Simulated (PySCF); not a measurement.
# BFH5Sb: NMR shieldings, spin-spin couplings, relativistic core levels, part 2 of 2

PySCF 2.14.0. Atoms count from 0. The steps go on from the part before.

## Step 7: NMR shieldings: PBE0/pcJ-1 Sb:dyall-v2z, non-relativistic

What the job is given:

```
{"job": {"kind": "hnmr", "xc": "PBE0", "basis": {"default": "pcJ-1", "Sb": "dyall-v2z"}, "rel": "nr"}, "charge": 0, "multiplicity": 1}
F      2.275205     0.484320    -1.468075
B      1.825279     0.119201    -0.262219
Sb    -0.890030     0.137789    -0.555870
H      1.831449    -1.063656     0.009196
H      1.756638     0.974378     0.596913
H     -1.809137     1.531810    -0.912343
H     -1.827332    -0.885069    -1.551735
H     -1.764115    -0.229297     0.862233
```

With the program's defaults for keys left out, this is: PBE0/pcJ-1 Sb:dyall-v2z GIAO NMR shielding, non-relativistic, Gaussian nuclei, gas phase.

Standard output:

```text
non-relativistic SCF
coarse grid: 30872 points
cycle   1  E = -6442.9041193175  dE = -1.943e+02  |g| = 7.531e+00  |ddm| = 2.839e+00
cycle   2  E = -6442.9357963906  dE = -3.168e-02  |g| = 2.364e+00  |ddm| = 1.462e+00
cycle   3  E = -6443.0187372191  dE = -8.294e-02  |g| = 1.219e+00  |ddm| = 1.512e+00
cycle   4  E = -6443.1304743459  dE = -1.117e-01  |g| = 2.606e-01  |ddm| = 7.752e-01
cycle   5  E = -6443.1392389888  dE = -8.765e-03  |g| = 6.564e-02  |ddm| = 1.994e-01
cycle   6  E = -6443.1397238360  dE = -4.848e-04  |g| = 7.089e-03  |ddm| = 4.476e-02
cycle   7  E = -6443.1397316590  dE = -7.823e-06  |g| = 1.341e-03  |ddm| = 9.471e-03
final grid: 63720 points
cycle   8  E = -6443.1398248067  dE = -8.198e-08  |g| = 1.720e-03  |ddm| = 3.920e-03
cycle   9  E = -6443.1398246913  dE =  1.154e-07  |g| = 2.213e-03  |ddm| = 3.576e-03
cycle  10  E = -6443.1398253105  dE = -6.191e-07  |g| = 1.974e-04  |ddm| = 1.644e-03
cycle  11  E = -6443.1398253186  dE = -8.159e-09  |g| = 8.947e-05  |ddm| = 2.805e-04
converged SCF energy = -6443.1398253186
check of the scalar solution
cycle   1  E = -6443.1398253186  dE = -6.443e+03  |FDS-SDF| = 8.947e-05
cycle   2  E = -6443.1398253180  dE =  6.257e-10  |FDS-SDF| = 1.132e-04
cycle   3  E = -6443.1398253195  dE = -1.554e-09  |FDS-SDF| = 7.614e-06
converged, E = -6443.1398253195

Field gradients (au) and densities at the nuclei (bohr^-3)
atom        Vxx        Vyy        Vzz        centre      nuclear mean
  0 F     -0.2191    -1.2075     1.4265        444.621        444.595
  1 B     -0.0867    -0.3041     0.3908         70.659         70.658
  2 Sb     1.6884     1.7058    -3.3942      92652.081      92336.229
  3 H     -0.0891    -0.1015     0.1905          0.459          0.459
  4 H     -0.0886    -0.1014     0.1900          0.459          0.459
  5 H     -0.0594    -0.0658     0.1252          0.392          0.392
  6 H     -0.0593    -0.0657     0.1250          0.392          0.392
  7 H     -0.0597    -0.0661     0.1258          0.393          0.393

Core orbital energies (eV)
atom   shell        mean    spread
  2 Sb 1s       -29262.299   0.000
  2 Sb 2s        -4372.376   0.000
  2 Sb 3s         -864.829   0.000
  2 Sb 4s         -145.191   0.000
  2 Sb 5s          -16.359   0.000
  2 Sb 2p        -4094.283   0.021
  2 Sb 3p         -748.934   0.059
  2 Sb 4p         -105.395   0.141
  2 Sb 3d         -534.483   0.055
  2 Sb 4d          -38.550   0.198

Shielding tensors (ppm)
atom      isotropic    diamagn.    paramagn.     s11        s22        s33       span
  0 F       309.39      465.76     -156.37     181.89     216.22     530.05     348.16
  1 B        78.73      188.43     -109.70      65.60      70.62      99.97      34.37
  2 Sb     3255.83     5227.28    -1971.45    3200.00    3258.54    3308.95     108.95
  3 H        26.15       28.14       -1.99      22.37      25.66      30.42       8.05
  4 H        26.14       28.18       -2.05      22.28      25.58      30.55       8.27
  5 H        27.69       28.24       -0.54      19.75      20.48      42.85      23.10
  6 H        27.69       28.21       -0.51      19.72      20.46      42.90      23.18
  7 H        27.93       28.51       -0.59      19.92      20.83      43.03      23.11
```

It took 21 s on 1 thread of Arm Neoverse V2, shared host; peak memory 1 GiB.

## Step 8: Spin-spin couplings: PBE0/pcJ-1 Sb:dyall-v2z, non-relativistic

The job, as its differences from that of step 7:

```diff
@@ -1,2 +1,2 @@
-{"job": {"kind": "hnmr", "xc": "PBE0", "basis": {"default": "pcJ-1", "Sb": "dyall-v2z"}, "rel": "nr"}, "charge": 0, "multiplicity": 1}
+{"job": {"kind": "hj", "xc": "PBE0", "basis": {"default": "pcJ-1", "Sb": "dyall-v2z"}, "rel": "nr", "atoms": [2]}, "charge": 0, "multiplicity": 1}
 F      2.275205     0.484320    -1.468075
```

With the program's defaults for keys left out, this is: PBE0/pcJ-1 Sb:dyall-v2z indirect spin-spin coupling, non-relativistic, Gaussian nuclei, gas phase.

Standard output:

```text
non-relativistic SCF
coarse grid: 30872 points
cycle   1  E = -6442.9041193175  dE = -1.943e+02  |g| = 7.531e+00  |ddm| = 2.839e+00
cycle   2  E = -6442.9357963906  dE = -3.168e-02  |g| = 2.364e+00  |ddm| = 1.462e+00
cycle   3  E = -6443.0187372191  dE = -8.294e-02  |g| = 1.219e+00  |ddm| = 1.512e+00
cycle   4  E = -6443.1304743459  dE = -1.117e-01  |g| = 2.606e-01  |ddm| = 7.752e-01
cycle   5  E = -6443.1392389888  dE = -8.765e-03  |g| = 6.564e-02  |ddm| = 1.994e-01
cycle   6  E = -6443.1397238360  dE = -4.848e-04  |g| = 7.089e-03  |ddm| = 4.476e-02
cycle   7  E = -6443.1397316590  dE = -7.823e-06  |g| = 1.341e-03  |ddm| = 9.471e-03
final grid: 63720 points
cycle   8  E = -6443.1398248067  dE = -8.198e-08  |g| = 1.720e-03  |ddm| = 3.920e-03
cycle   9  E = -6443.1398246913  dE =  1.154e-07  |g| = 2.213e-03  |ddm| = 3.576e-03
cycle  10  E = -6443.1398253105  dE = -6.191e-07  |g| = 1.974e-04  |ddm| = 1.644e-03
cycle  11  E = -6443.1398253186  dE = -8.159e-09  |g| = 8.947e-05  |ddm| = 2.805e-04
converged SCF energy = -6443.1398253186
two-component SCF
cycle   1  E = -6443.1398253185  dE = -6.443e+03  |FDS-SDF| = 8.947e-05
cycle   2  E = -6443.1398253179  dE =  5.812e-10  |FDS-SDF| = 1.132e-04
cycle   3  E = -6443.1398253195  dE = -1.574e-09  |FDS-SDF| = 7.612e-06
converged, E = -6443.1398253195

Indirect spin-spin couplings
  i        j     bonds      J/Hz   K/1e19 T2/J   anisotropy/Hz
  2 121Sb   0  19F    2      251.10       92.20      1044.5
  2 121Sb   1  11B    1      -34.67      -37.34        87.4
  2 121Sb   3   1H    2       44.22       15.29        44.3
  2 121Sb   4   1H    2       44.75       15.47        45.7
  2 121Sb   5   1H    1      240.38       83.08       427.1
  2 121Sb   6   1H    1      233.18       80.59       427.1
  2 121Sb   7   1H    1      261.78       90.48       430.0
```

Run time: 47 s. Hardware: 1 thread of Arm Neoverse V2, shared host; peak memory 0.89 GiB.

## Step 9: Shieldings side by side

```tsv
run	Sb2	F0	B1	H6	H5	H7	H4	time
step 3, PBE0/pcJ-1 Sb:dyall-v2z, spin–orbit	4137.0	299.0	76.7	29.7	29.7	29.7	25.9	81 s
step 6, PBE0/pcJ-1 Sb:dyall-v2z, spin-free	3255.3	294.8	75.4	27.5	27.5	27.7	26.1	24 s
step 7, PBE0/pcJ-1 Sb:dyall-v2z, non-relativistic	3255.8	309.4	78.7	27.7	27.7	27.9	26.1	21 s
```

## Step 10: Outcome

What follows sums up all 2 parts.

| quantity | value |
| --- | --- |
| rotational constants (main isotopes) | 23.52, 2.06, 1.97 GHz |
| energy from spin-orbit coupling (step 3, PBE0/pcJ-1 Sb:dyall-v2z, spin–orbit) | -0.9544 Eh |
| shieldings (step 3, PBE0/pcJ-1 Sb:dyall-v2z, spin–orbit) | F0 299.0, B1 76.7, Sb2 4137.0 ppm |
| surface potential, least and greatest | -1.06 V and 1.59 V |
| energy from spin-orbit coupling (step 4, PBE0/pcJ-1 Sb:dyall-v2z, spin–orbit) | -0.9544 Eh |
| largest reduced coupling (step 4, PBE0/pcJ-1 Sb:dyall-v2z, spin–orbit) | Sb2–F0: J = 324.9 Hz, K = 119·10¹⁹ T²/J |
| Sb2 3d5/2 binding energy (step 5, PBE0/pcJ-1 Sb:dyall-v2z, spin–orbit) | 533.8 eV, 3d3/2 543.4 eV |
| energy from spin-orbit coupling (step 5, PBE0/pcJ-1 Sb:dyall-v2z, spin–orbit) | -0.9544 Eh |
| shieldings (step 6, PBE0/pcJ-1 Sb:dyall-v2z, spin-free) | F0 294.8, B1 75.4, Sb2 3255.3 ppm |
| shieldings (step 7, PBE0/pcJ-1 Sb:dyall-v2z, non-relativistic) | F0 309.4, B1 78.7, Sb2 3255.8 ppm |
| largest reduced coupling (step 8, PBE0/pcJ-1 Sb:dyall-v2z, non-relativistic) | Sb2–F0: J = 251.1 Hz, K = 92·10¹⁹ T²/J |

In words: Over 18 steps the energy fell by 0.204 eV; of the close pairs, B1–Sb2 changed most, 2.577 to 2.731 Å. In step 3, F0 has the widest tensor, 372 ppm. By nearest atom (PBE0/dyall-v2z+pcJ-1), the HOMO sits on Sb2 44 %; H5, H6, H7 about 10 % each and the LUMO on Sb2 25 %; H5, H6 about 16 % each. Couplings to heavy atoms from non-relativistic runs lack large relativistic terms. Sb2 moves most between the runs, by 882 ppm; the labels say what changes from run to run.
